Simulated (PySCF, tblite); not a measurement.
# C3H10Si: bond homolysis

What do calculations give for the bond homolysis of C3H10Si (`C[SiH](C)C`)?

Computed with tblite 0.8.0 and PySCF 2.14.0 and routines of our own; the level stands in each step. Atoms count from 0.

## 1. The starting structure

14 atoms, charge 0, multiplicity 1; geometry from: start built from the parent or by distance geometry.

## 2. Geometry optimisation with GFN2-xTB

The job: settings as JSON, then the geometry in Å.

```
{"job": {"kind": "relax", "xc": "GFN2-xTB", "basis": "xTB"}, "charge": 0, "multiplicity": 1}
C      0.114800     1.652200    -0.472800
Si    -0.125100     0.086800     0.500500
C     -1.540100    -0.885700    -0.201600
C      1.506300    -0.818000     0.263300
H     -0.721700     2.328300    -0.162700
H      0.008500     1.345300    -1.534700
H      1.098400     2.077100    -0.280200
H     -0.280400     0.350200     1.954000
H     -1.978900    -1.476400     0.631400
H     -1.216900    -1.564800    -0.984200
H     -2.303600    -0.153800    -0.607900
H      1.916400    -0.666600    -0.720100
H      2.195000    -0.384500     1.054900
H      1.325900    -1.891100     0.515600
```

The run is started by

```console
OMP_NUM_THREADS=1 python redox_run.py task.json out
```

One launch serves the whole session: the jobs run in the order shown.

Standard output:

```text
step      E/eV     max force
  0    -359.61036    1.887
  1    -359.77854    0.719
  2    -359.84265    0.565
  3    -359.89039    0.643
  4    -359.93819    0.509
  5    -359.96073    0.360
  6    -359.98145    0.426
  7    -359.99379    0.271
  8    -359.99809    0.146
  9    -359.99978    0.151
 10    -360.00139    0.133
 11    -360.00296    0.124
 12    -360.00418    0.082
 13    -360.00498    0.069
 14    -360.00578    0.068
 15    -360.00706    0.102
 16    -360.00906    0.154
 17    -360.01149    0.157
 18    -360.01346    0.109
 19    -360.01460    0.077
 20    -360.01536    0.091
 21    -360.01612    0.098
 22    -360.01676    0.062
 23    -360.01719    0.054
 24    -360.01760    0.056
 25    -360.01820    0.099
 26    -360.01911    0.122
 27    -360.02012    0.092
 28    -360.02089    0.053
 29    -360.02134    0.051
 30    -360.02170    0.073
 31    -360.02207    0.064
 32    -360.02238    0.038
 33    -360.02264    0.042
 34    -360.02295    0.069
 35    -360.02347    0.106
 36    -360.02421    0.114
 37    -360.02493    0.073
 38    -360.02540    0.069
 39    -360.02576    0.076
 40    -360.02637    0.098
 41    -360.02756    0.158
 42    -360.02936    0.181
 43    -360.03110    0.125
 44    -360.03223    0.066
 45    -360.03272    0.045
 46    -360.03289    0.088
 47    -360.03333    0.060
 48    -360.03367    0.054
 49    -360.03412    0.035
 50    -360.03437    0.044
 51    -360.03513    0.059
 52    -360.03603    0.064
 53    -360.03676    0.070
 54    -360.03696    0.113
 55    -360.03740    0.093
 56    -360.03820    0.067
 57    -360.03918    0.045
 58    -360.04061    0.050
 59    -360.04118    0.048
 60    -360.04218    0.066
 61    -360.04272    0.080
 62    -360.04321    0.059
 63    -360.04349    0.033
 64    -360.04359    0.027
 65    -360.04389    0.026
 66    -360.04408    0.025
 67    -360.04414    0.015
 68    -360.04416    0.016
 69    -360.04418    0.010
 70    -360.04420    0.009
```

The steps of the relaxation: (not every step is listed)

```tsv
step	energy from step 0 (eV)	largest force (eV/Å)
0	0.0000	1.8866
1	-0.1682	0.7192
2	-0.2323	0.5650
3	-0.2800	0.6434
4	-0.3278	0.5088
5	-0.3504	0.3604
6	-0.3711	0.4264
7	-0.3834	0.2705
8	-0.3877	0.1461
13	-0.3946	0.0686
18	-0.4031	0.1088
23	-0.4068	0.0539
28	-0.4105	0.0529
33	-0.4123	0.0416
38	-0.4150	0.0685
43	-0.4207	0.1247
48	-0.4233	0.0540
53	-0.4264	0.0700
58	-0.4303	0.0505
63	-0.4331	0.0335
65	-0.4335	0.0265
66	-0.4337	0.0249
67	-0.4338	0.0149
68	-0.4338	0.0162
69	-0.4338	0.0102
70	-0.4338	0.0086
```

Distances of close pairs at the start and the end, largest changes first:

```tsv
bond	before (Å)	after (Å)	change (Å)
C3–H12	1.135	1.086	-0.049
Si1–C2	1.855	1.903	+0.048
C2–H10	1.133	1.086	-0.047
C0–Si1	1.859	1.903	+0.045
C0–H4	1.119	1.086	-0.033
C3–H13	1.117	1.086	-0.031
C2–H8	1.111	1.086	-0.025
C0–H5	1.110	1.087	-0.024
```

The next job starts from the end point, and lists it.

## 3. Harmonic vibrations with GFN2-xTB

The job: settings as JSON, then the geometry in Å.

```
{"job": {"kind": "ir", "xc": "GFN2-xTB", "basis": "xTB"}, "charge": 0, "multiplicity": 1}
C      0.109755     1.726912    -0.489086
Si    -0.092470     0.112054     0.498116
C     -1.554146    -0.884107    -0.204951
C      1.502959    -0.917248     0.363184
H     -0.784286     2.340111    -0.426668
H      0.299459     1.531675    -1.541108
H      0.938138     2.319184    -0.112073
H     -0.351785     0.436692     1.913529
H     -1.712179    -1.802840     0.352235
H     -1.385517    -1.156560    -1.243250
H     -2.477283    -0.314047    -0.162174
H      1.719645    -1.185099    -0.667480
H      2.358359    -0.367817     0.744594
H      1.427996    -1.839855     0.930799
```

Standard output:

```text
mode    cm-1     km/mol
  1     103.7      0.00
  2     119.6      0.04
  3     120.9      0.04
  4     177.2      1.79
  5     177.4      1.77
  6     216.9      7.47
  7     619.0     71.95
  8     621.0     71.81
  9     654.6     10.42
 10     746.0      9.16
 11     746.3      9.18
 12     780.0      0.00
 13     803.6      4.47
 14     804.1      4.77
 15     856.2    175.89
 16     866.0    277.87
 17     866.2    277.94
 18    1375.2     13.99
 19    1375.3     13.99
 20    1378.8      2.33
 21    1485.6      0.00
 22    1491.4      0.05
 23    1491.5      0.04
 24    1492.1      0.02
 25    1492.3      0.02
 26    1498.9      0.33
 27    2157.6    369.37
 28    3030.8      6.15
 29    3031.4      6.42
 30    3036.8     85.85
 31    3039.0      1.33
 32    3040.9     21.73
 33    3041.9     18.78
 34    3043.2     18.83
 35    3046.9     58.27
 36    3047.6     56.08
ZPE 310.286  H(298)-E 333.205  G(298)-E 232.015 kJ/mol  S 339.39 J/(mol K)
```

Which atoms move in the most intense modes:

```tsv
cm⁻¹	km/mol	atoms
619	72.0	H7 81 %
621	71.8	H7 81 %
856	175.9	H9 16 %, H5 15 %, H11 15 %
866	277.9	Si1 22 %, H13 16 %, H8 14 %
866	277.9	Si1 22 %, H4 15 %, H6 13 %, H10 12 %
2158	369.4	H7 97 %
3037	85.8	H9 37 %, H5 30 %, H11 26 %
3047	58.3	H6 32 %, H13 21 %, H8 20 %, H4 10 %
```

## 4. Geometry optimisation at PBE0-D3(BJ)/def2-SVP

Settings changed since step 3:

```diff
@@ -1,2 +1,2 @@
-{"job": {"kind": "ir", "xc": "GFN2-xTB", "basis": "xTB"}, "charge": 0, "multiplicity": 1}
+{"job": {"xc": "PBE0", "basis": "def2-SVP", "d3": "d3bj", "grid": 1, "kind": "geom"}, "charge": 0, "multiplicity": 1}
 C      0.109755     1.726912    -0.489086
```

Standard output:

```text
step   0  E = -409.41245104  max force = 0.019403
step   1  E = -409.41454474  max force = 0.003587
step   2  E = -409.41460526  max force = 0.001021
step   3  E = -409.41461475  max force = 0.000102
optimisation converged
```

Wall time 24 s (1 thread of Arm Neoverse N1, shared host).

Step by step:

```tsv
step	energy from step 0 (eV)	largest force component (eV/Å)
0	0.0000	0.9977
1	-0.0570	0.1845
2	-0.0586	0.0525
3	-0.0589	0.0052
```

Close pairs (by a distance rule), those that changed most:

```tsv
bond	before (Å)	after (Å)	change (Å)
Si1–H7	1.475	1.501	+0.026
C0–Si1	1.903	1.882	-0.021
Si1–C2	1.903	1.883	-0.021
Si1–C3	1.903	1.883	-0.021
C3–H12	1.086	1.101	+0.015
C2–H10	1.086	1.101	+0.015
C3–H13	1.086	1.101	+0.015
C0–H4	1.086	1.101	+0.015
```

The final coordinates are the input of the step that follows.

```tsv
at the end point	value
point group (found at 0.08 Å tolerance)	C3v
rotational constants (GHz, main isotopes)	5.280, 5.274, 3.122
dipole moment (D)	0.60
```

## 5. Harmonic vibrations (C3H10Si): PBE0-D3(BJ)/def2-SVP

The job: settings as JSON, then the geometry in Å.

```
{"job": {"xc": "PBE0", "basis": "def2-SVP", "d3": "d3bj", "grid": 2, "kind": "hessian"}, "charge": 0, "multiplicity": 1}
C      0.144649     1.712974    -0.486221
Si    -0.088604     0.108712     0.470101
C     -1.558802    -0.847783    -0.213741
C      1.472590    -0.938532     0.370410
H     -0.756255     2.343657    -0.428501
H      0.345882     1.508426    -1.550077
H      0.990036     2.295891    -0.088539
H     -0.356439     0.440475     1.909488
H     -1.719547    -1.781773     0.347201
H     -1.395504    -1.112717    -1.270741
H     -2.484590    -0.254589    -0.153165
H      1.694058    -1.211424    -0.673918
H      2.342238    -0.392244     0.767999
H      1.366974    -1.870151     0.947975
```

Standard output:

```text
coarse grid: 11088 points
cycle   1  E = -409.3056827841  dE = -1.058e-01  |g| = 4.556e-01  |ddm| = 3.326e+00
cycle   2  E = -409.2949859170  dE =  1.070e-02  |g| = 4.955e-01  |ddm| = 9.182e-01
cycle   3  E = -409.3616890671  dE = -6.670e-02  |g| = 1.562e-02  |ddm| = 4.736e-01
cycle   4  E = -409.3617650095  dE = -7.594e-05  |g| = 6.765e-03  |ddm| = 3.335e-02
cycle   5  E = -409.3617801707  dE = -1.516e-05  |g| = 6.988e-04  |ddm| = 9.924e-03
cycle   6  E = -409.3617803367  dE = -1.660e-07  |g| = 1.784e-04  |ddm| = 1.294e-03
final grid: 99272 points
cycle   7  E = -409.4146118357  dE = -1.636e-05  |g| = 7.048e-03  |ddm| = 1.969e-02
cycle   8  E = -409.4146083624  dE =  3.473e-06  |g| = 7.927e-03  |ddm| = 1.328e-02
cycle   9  E = -409.4146250042  dE = -1.664e-05  |g| = 1.222e-04  |ddm| = 7.197e-03
cycle  10  E = -409.4146250087  dE = -4.514e-09  |g| = 4.740e-05  |ddm| = 2.545e-04
cycle  11  E = -409.4146250095  dE = -7.149e-10  |g| = 5.529e-06  |ddm| = 6.619e-05
cycle  12  E = -409.4146250095  dE = -1.251e-11  |g| = 1.499e-06  |ddm| = 1.029e-05
converged SCF energy = -409.4146250095

mode    cm-1
  1     152.5
  2     168.7
  3     169.0
  4     202.4
  5     202.6
  6     237.5
  7     609.2
  8     609.5
  9     624.6
 10     670.2
 11     713.3
 12     713.6
 13     844.7
 14     845.0
 15     866.0
 16     910.1
 17     910.2
 18    1259.2
 19    1259.3
 20    1268.2
 21    1422.1
 22    1426.3
 23    1426.4
 24    1436.1
 25    1436.1
 26    1443.7
 27    2193.3
 28    3053.5
 29    3053.6
 30    3054.0
 31    3155.8
 32    3155.9
 33    3156.9
 34    3161.1
 35    3161.3
 36    3161.5
ZPE 311.827  H(298)-E 333.958  G(298)-E 235.302 kJ/mol  S 330.89 J/(mol K)
```

Wall time 5.3 min (1 thread of Arm Neoverse N1, shared host); peak memory 1.6 GiB.

Zero-point energy 311.83 kJ/mol (xTB gave 310.29).

## 6. Single point (C₃H₁₀Si): M06-2X/def2-TZVP

Geometry: PBE0-D3(BJ)/def2-SVP.

Settings changed since step 5:

```diff
@@ -1,2 +1,2 @@
-{"job": {"xc": "PBE0", "basis": "def2-SVP", "d3": "d3bj", "grid": 2, "kind": "hessian"}, "charge": 0, "multiplicity": 1}
+{"job": {"kind": "sp", "xc": "M06-2X", "basis": "def2-TZVP", "grid": 3}, "charge": 0, "multiplicity": 1}
 C      0.144649     1.712974    -0.486221
```

Standard output:

```text
coarse grid: 46672 points
cycle   1  E = -409.7846138812  dE =  4.692e-02  |g| = 3.828e-01  |ddm| = 2.372e+00
cycle   2  E = -409.7975752214  dE = -1.296e-02  |g| = 3.094e-01  |ddm| = 4.885e-01
cycle   3  E = -409.8213045115  dE = -2.373e-02  |g| = 2.670e-02  |ddm| = 2.183e-01
cycle   4  E = -409.8215079559  dE = -2.034e-04  |g| = 5.845e-03  |ddm| = 3.013e-02
cycle   5  E = -409.8215156261  dE = -7.670e-06  |g| = 1.131e-03  |ddm| = 4.786e-03
final grid: 159616 points
cycle   6  E = -409.8220970203  dE = -8.226e-06  |g| = 1.619e-03  |ddm| = 1.218e-02
cycle   7  E = -409.8220973244  dE = -3.041e-07  |g| = 1.136e-03  |ddm| = 1.922e-03
cycle   8  E = -409.8220976203  dE = -2.959e-07  |g| = 1.783e-04  |ddm| = 7.851e-04
cycle   9  E = -409.8220976282  dE = -7.854e-09  |g| = 4.415e-05  |ddm| = 1.624e-04
converged SCF energy = -409.8220976282
```

Wall time 26 s (1 thread of Arm Neoverse N1, shared host); peak memory 0.88 GiB.

## 7. Relaxing the molecule with GFN2-xTB

This step treats C₃H₉Si radical, labelled `C[Si](C)C` (the label fixes atoms and charge, not where charge and spin sit).

The job: settings as JSON, then the geometry in Å.

```
{"job": {"kind": "relax", "xc": "GFN2-xTB", "basis": "xTB"}, "charge": 0, "multiplicity": 2}
C      0.160900     1.706900    -0.491500
Si    -0.099300     0.117400     0.447100
C     -1.541400    -0.855400    -0.210600
C      1.470100    -0.923900     0.349800
H     -0.759500     2.339800    -0.417200
H      0.334900     1.506700    -1.558900
H      0.990500     2.301700    -0.099500
H     -1.708100    -1.772800     0.352200
H     -1.386500    -1.119600    -1.272000
H     -2.493900    -0.257300    -0.147900
H      1.687100    -1.215400    -0.680800
H      2.333800    -0.399000     0.767900
H      1.355800    -1.867800     0.964600
```

Standard output:

```text
step      E/eV     max force
  0    -344.33558    1.669
  1    -344.44328    0.365
  2    -344.45417    0.201
  3    -344.45811    0.186
  4    -344.46524    0.162
  5    -344.46750    0.122
  6    -344.46881    0.082
  7    -344.46970    0.087
  8    -344.47052    0.063
  9    -344.47095    0.054
 10    -344.47111    0.027
 11    -344.47116    0.014
 12    -344.47118    0.012
 13    -344.47119    0.010
```

Step by step:

```tsv
step	energy from step 0 (eV)	largest force (eV/Å)
0	0.0000	1.6689
1	-0.1077	0.3650
2	-0.1186	0.2005
3	-0.1225	0.1865
4	-0.1297	0.1619
5	-0.1319	0.1217
6	-0.1332	0.0816
7	-0.1341	0.0868
8	-0.1349	0.0627
9	-0.1354	0.0539
10	-0.1355	0.0273
11	-0.1356	0.0137
12	-0.1356	0.0124
13	-0.1356	0.0097
```

Distances of close pairs at the start and the end, largest changes first:

```tsv
bond	before (Å)	after (Å)	change (Å)
Si1–C2	1.860	1.908	+0.048
C3–H12	1.132	1.086	-0.047
C0–Si1	1.864	1.908	+0.044
C2–H9	1.126	1.086	-0.041
C0–H4	1.119	1.086	-0.034
Si1–C3	1.886	1.907	+0.021
C2–H8	1.105	1.089	-0.015
C0–H5	1.100	1.089	-0.010
```

The end geometry stands in the next job.

## 8. Infrared spectrum with GFN2-xTB

The job: settings as JSON, then the geometry in Å.

```
{"job": {"kind": "ir", "xc": "GFN2-xTB", "basis": "xTB"}, "charge": 0, "multiplicity": 2}
C      0.143445     1.739070    -0.495483
Si    -0.091079     0.117013     0.481041
C     -1.575673    -0.860193    -0.211705
C      1.487355    -0.948401     0.376694
H     -0.739491     2.368812    -0.443017
H      0.334698     1.526154    -1.546605
H      0.983352     2.314740    -0.118607
H     -1.734288    -1.784543     0.335318
H     -1.405084    -1.120132    -1.255799
H     -2.494577    -0.284105    -0.162180
H      1.695246    -1.218975    -0.657676
H      2.354461    -0.418816     0.758690
H      1.385982    -1.869205     0.942655
```

Standard output:

```text
mode    cm-1     km/mol
  1      99.3      0.00
  2     112.6      0.01
  3     116.1      0.01
  4     171.2      2.54
  5     171.9      2.54
  6     203.1      3.03
  7     638.0      2.87
  8     738.3     26.76
  9     738.9     26.91
 10     782.1      0.01
 11     786.2      0.50
 12     786.8      0.46
 13     854.6    163.89
 14     855.1    164.33
 15     865.8    124.92
 16    1362.2      3.36
 17    1362.3      3.28
 18    1372.0      0.00
 19    1481.2      0.00
 20    1487.0      0.10
 21    1487.1      0.12
 22    1490.7      0.99
 23    1490.9      1.00
 24    1498.4      0.35
 25    2984.7      0.13
 26    2985.9      2.29
 27    2992.4     97.03
 28    3041.2      2.08
 29    3043.2     13.30
 30    3043.6      2.52
 31    3045.3     24.58
 32    3048.1     66.41
 33    3048.6     58.72
ZPE 288.209  H(298)-E 310.599  G(298)-E 208.263 kJ/mol  S 343.24 J/(mol K)
```

Which atoms move in the most intense modes:

```tsv
cm⁻¹	km/mol	atoms
738	26.8	C2 26 %, Si1 24 %, C3 10 %
739	26.9	Si1 24 %, C0 21 %, C3 19 %
855	163.9	Si1 18 %, H11 18 %, H6 16 %, H12 12 %
855	164.3	H9 19 %, Si1 18 %, H7 18 %
866	124.9	H5 15 %, H8 15 %, H10 15 %
2992	97.0	H10 45 %, H5 25 %, H8 24 %
3048	66.4	H12 49 %, H7 22 %, H4 11 %
3049	58.7	H11 58 %, H9 13 %, H6 13 %
```

## 9. Relaxing the molecule at PBE0-D3(BJ)/def2-SVP

This step treats C₃H₉Si radical, labelled `C[Si](C)C` (the label fixes atoms and charge, not where charge and spin sit).

Settings changed since step 8:

```diff
@@ -1,2 +1,2 @@
-{"job": {"kind": "ir", "xc": "GFN2-xTB", "basis": "xTB"}, "charge": 0, "multiplicity": 2}
+{"job": {"xc": "PBE0", "basis": "def2-SVP", "d3": "d3bj", "grid": 1, "kind": "geom"}, "charge": 0, "multiplicity": 2}
 C      0.143445     1.739070    -0.495483
```

Standard output:

```text
step   0  E = -408.76344499  max force = 0.012837
step   1  E = -408.76514684  max force = 0.000968
step   2  E = -408.76516768  max force = 0.000365
step   3  E = -408.76516940  max force = 0.000198
optimisation converged
```

Run time: 33 s. Hardware: 1 thread of Arm Neoverse N1, shared host.

Along the way:

```tsv
step	energy from step 0 (eV)	largest force component (eV/Å)
0	0.0000	0.6601
1	-0.0463	0.0498
2	-0.0469	0.0188
3	-0.0469	0.0102
```

Close pairs (by a distance rule), those that changed most:

```tsv
bond	before (Å)	after (Å)	change (Å)
C0–Si1	1.908	1.888	-0.020
Si1–C2	1.908	1.888	-0.020
Si1–C3	1.907	1.888	-0.019
C3–H11	1.085	1.101	+0.015
C3–H10	1.089	1.104	+0.015
C3–H12	1.086	1.101	+0.015
C2–H7	1.086	1.101	+0.015
C2–H9	1.086	1.101	+0.015
```

The next job starts from the end point, and lists it.

```tsv
at the end point	value
point group (found at 0.08 Å tolerance)	C3v
rotational constants (GHz, main isotopes)	5.456, 5.446, 3.101
dipole moment (D)	0.62
⟨S²⟩	0.752
```

## 10. Harmonic vibrations (C₃H₉Si radical, C[Si](C)C): PBE0-D3(BJ)/def2-SVP

The job: settings as JSON, then the geometry in Å.

```
{"job": {"xc": "PBE0", "basis": "def2-SVP", "d3": "d3bj", "grid": 2, "kind": "hessian"}, "charge": 0, "multiplicity": 2}
C      0.168175     1.719241    -0.480958
Si    -0.086040     0.106923     0.467249
C     -1.577718    -0.827284    -0.216057
C      1.465463    -0.964154     0.365153
H     -0.724379     2.361006    -0.424943
H      0.367972     1.509537    -1.546704
H      1.021680     2.289258    -0.083229
H     -1.748724    -1.764232     0.335913
H     -1.415808    -1.084676    -1.277775
H     -2.495128    -0.222533    -0.150957
H      1.677239    -1.234339    -0.684549
H      2.344237    -0.432326     0.760889
H      1.347579    -1.897361     0.936919
```

Standard output:

```text
coarse grid: 10464 points
cycle   1  E = -408.6551389805  dE = -5.038e-02  |g| = 3.198e-01  |ddm| = 2.389e+00
cycle   2  E = -408.6461289296  dE =  9.010e-03  |g| = 3.477e-01  |ddm| = 6.555e-01
cycle   3  E = -408.7123011458  dE = -6.617e-02  |g| = 1.141e-02  |ddm| = 3.327e-01
cycle   4  E = -408.7124097034  dE = -1.086e-04  |g| = 5.067e-03  |ddm| = 3.078e-02
cycle   5  E = -408.7124295999  dE = -1.990e-05  |g| = 7.792e-04  |ddm| = 9.702e-03
cycle   6  E = -408.7124305445  dE = -9.446e-07  |g| = 1.637e-04  |ddm| = 2.444e-03
final grid: 93904 points
cycle   7  E = -408.7651790388  dE = -1.579e-05  |g| = 5.011e-03  |ddm| = 1.407e-02
cycle   8  E = -408.7651755693  dE =  3.470e-06  |g| = 5.636e-03  |ddm| = 9.446e-03
cycle   9  E = -408.7651923872  dE = -1.682e-05  |g| = 7.584e-05  |ddm| = 5.142e-03
cycle  10  E = -408.7651923909  dE = -3.639e-09  |g| = 3.218e-05  |ddm| = 1.720e-04
cycle  11  E = -408.7651923916  dE = -7.497e-10  |g| = 4.506e-06  |ddm| = 7.772e-05
cycle  12  E = -408.7651923916  dE = -1.353e-11  |g| = 2.701e-06  |ddm| = 1.456e-05
converged SCF energy = -408.7651923916

mode    cm-1
  1     137.8
  2     150.3
  3     150.8
  4     198.2
  5     198.6
  6     220.0
  7     609.4
  8     674.9
  9     675.0
 10     675.5
 11     722.4
 12     722.5
 13     855.2
 14     855.4
 15     859.9
 16    1247.3
 17    1247.3
 18    1258.2
 19    1414.6
 20    1422.1
 21    1422.1
 22    1428.1
 23    1428.3
 24    1439.8
 25    3040.3
 26    3040.3
 27    3041.1
 28    3140.3
 29    3140.4
 30    3140.6
 31    3166.7
 32    3166.7
 33    3167.0
ZPE 287.447  H(298)-E 309.465  G(298)-E 208.851 kJ/mol  S 337.46 J/(mol K)
```

Wall time 9 min (1 thread of Arm Neoverse N1, shared host); peak memory 1.7 GiB.

Zero-point energy 287.45 kJ/mol (xTB gave 288.21).

## 11. Single point (C₃H₉Si radical, C[Si](C)C): M06-2X/def2-TZVP

Geometry: PBE0-D3(BJ)/def2-SVP.

Settings changed since step 10:

```diff
@@ -1,2 +1,2 @@
-{"job": {"xc": "PBE0", "basis": "def2-SVP", "d3": "d3bj", "grid": 2, "kind": "hessian"}, "charge": 0, "multiplicity": 2}
+{"job": {"kind": "sp", "xc": "M06-2X", "basis": "def2-TZVP", "grid": 3}, "charge": 0, "multiplicity": 2}
 C      0.168175     1.719241    -0.480958
```

Standard output:

```text
coarse grid: 44200 points
cycle   1  E = -409.1308640478  dE =  9.925e-02  |g| = 2.676e-01  |ddm| = 1.764e+00
cycle   2  E = -409.1474048302  dE = -1.654e-02  |g| = 2.136e-01  |ddm| = 3.617e-01
cycle   3  E = -409.1703528692  dE = -2.295e-02  |g| = 2.399e-02  |ddm| = 1.635e-01
cycle   4  E = -409.1708793532  dE = -5.265e-04  |g| = 5.475e-03  |ddm| = 5.735e-02
cycle   5  E = -409.1709185038  dE = -3.915e-05  |g| = 2.335e-03  |ddm| = 1.485e-02
cycle   6  E = -409.1709254793  dE = -6.976e-06  |g| = 5.467e-04  |ddm| = 8.266e-03
final grid: 149808 points
cycle   7  E = -409.1715285759  dE = -7.910e-06  |g| = 1.206e-03  |ddm| = 9.780e-03
cycle   8  E = -409.1715289139  dE = -3.380e-07  |g| = 9.809e-04  |ddm| = 1.962e-03
cycle   9  E = -409.1715293832  dE = -4.693e-07  |g| = 1.275e-04  |ddm| = 7.305e-04
cycle  10  E = -409.1715294011  dE = -1.793e-08  |g| = 4.988e-05  |ddm| = 2.707e-04
cycle  11  E = -409.1715294047  dE = -3.517e-09  |g| = 1.496e-05  |ddm| = 1.309e-04
converged SCF energy = -409.1715294047
```

Wall time 51 s (1 thread of Arm Neoverse N1, shared host); peak memory 0.86 GiB.

(Part 1 of 3 ends here.)
